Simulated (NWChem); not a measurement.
A series in which one site is exchanged, each optimised at PBE0/def2-SVP with NWChem, gas phase unless a solvent is named. This build's default masses of Se (78.918 u) and Br (79.917 u) are each other's, which moves their modes by up to 0.6 %. Some are not confirmed as minima by frequencies. def2 effective core potentials on I; no spin-orbit coupling.

A: C(/Br)=C/I (C2H2BrI; site = I)
B: F/C=C\Br (C₂H₂BrF; site = F)
C: Cl/C=C\Br (C₂H₂BrCl; site = Cl)
D: C(/Br)=C/Br (C2H2Br2; site = Br)

```json
[
 {"quantity": "dipole (D), PBE0/def2-SVP", "A": "1.30", "B": "1.97", "C": "1.67", "D": "?"},
 {"quantity": "orbital gap (eV), PBE0/def2-SVP", "A": "6.13", "B": "7.24", "C": "6.77", "D": "?"},
 {"quantity": "static polarisability, PBE0/def2-SVPD (bohr³)", "A": "81.3", "B": "47.8", "C": "60.8", "D": "?"},
 {"quantity": "lowest singlet excitation, PBE0/def2-SVPD, TDA (eV)", "A": "4.58", "B": "5.69", "C": "5.57", "D": "?"}
]
```

Question: Complete the blanks.

Answer: 
- dipole (D), PBE0/def2-SVP, D: 1.54
- orbital gap (eV), PBE0/def2-SVP, D: 6.64
- static polarisability, PBE0/def2-SVPD (bohr³), D: 68.1
- lowest singlet excitation, PBE0/def2-SVPD, TDA (eV), D: 5.27
